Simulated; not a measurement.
## CH₆AlFSn, SMILES [CH3][SnH2][AlH][F]: an atomisation energy

Run with an electronic-structure code through its Python package.

The script, `tae_ch6alfsn.py`:
```python
"""Energy to split CH6AlFSn into its atoms."""

from collections import Counter

import dft

SETTINGS = {
    "basis": "def2-SVP",
    "xc": "PBE0",
    "dispersion": "d4",
}


def total_energy(molecule, charge=0, unpaired=0):
    calc = (
        molecule.calculation()
        .basis(gaussian=SETTINGS["basis"])
        .functional(SETTINGS["xc"], dispersion=SETTINGS["dispersion"])
    )
    if charge:
        calc = calc.charge(charge)
    if unpaired:
        calc = calc.spin("collinear", total=unpaired)
    return calc.run(threads=1, backend="cpu").report["free_energy_ev"]

GEOMETRY = """
C     0.57280    1.64750   -0.05800
Sn   -0.90990    0.09780    0.04030
Al    0.34470   -2.20490    0.01250
F    -0.47080   -3.74020    0.10610
H     1.11400    1.58790   -1.02330
H    -0.00580    2.68270   -0.06550
H     1.23350    1.63840    0.80690
H    -1.79290    0.26670    1.51310
H    -1.97700    0.20180   -1.29590
H     1.97440   -2.22900   -0.03310
"""

molecule = dft.Crystal.molecule()
for line in GEOMETRY.strip().splitlines():
    symbol, *xyz = line.split()
    molecule = molecule.atom(symbol, [float(v) for v in xyz])

# unpaired electrons of the ground-state atoms
unpaired = {"C": 2, "Sn": 2, "Al": 1, "F": 1, "H": 1}
counts = Counter(site.symbol for site in molecule.cartesian_sites)
atom_energy = {s: total_energy(dft.Crystal.molecule().atom(s, (0, 0, 0)), 0, unpaired[s]) for s in counts}
whole = total_energy(molecule, 0, 0)
for s, e in atom_energy.items():
    print(f"{s:2s} x{counts[s]}  {e:14.5f} eV")
print(f"CH6AlFSn: {whole:.5f} eV")
split = sum(counts[s] * e for s, e in atom_energy.items()) - whole
print(f"atomisation energy (no zero-point term): {split:.3f} eV, {split / sum(counts.values()):.3f} eV an atom")
```

Running `python tae_ch6alfsn.py` prints:
```text
C  x1     -1027.52001 eV
Sn x1     -5830.15624 eV
Al x1     -6589.62994 eV
F  x1     -2708.86787 eV
H  x6       -13.61361 eV
CH6AlFSn: -16269.38775 eV
atomisation energy (no zero-point term): 31.532 eV, 3.153 eV an atom
```

31.532 eV from the electronic energies, without the zero-point term.

Reading the output:
- Total energies depend on the basis set; only differences at equal settings carry meaning.
- The geometry is a force-field or estimated start, not a minimum of this method, and the basis set is short of its limit. All parts are taken at fixed geometry, without zero-point energy.
- def2 sets replace the cores of elements past krypton by effective core potentials.
- The spin-orbit lowering of heavy atoms is left out.
- Finished in 6.1 s on 1 thread of Arm Neoverse V1, on a shared host, peak memory 0.27 GiB.
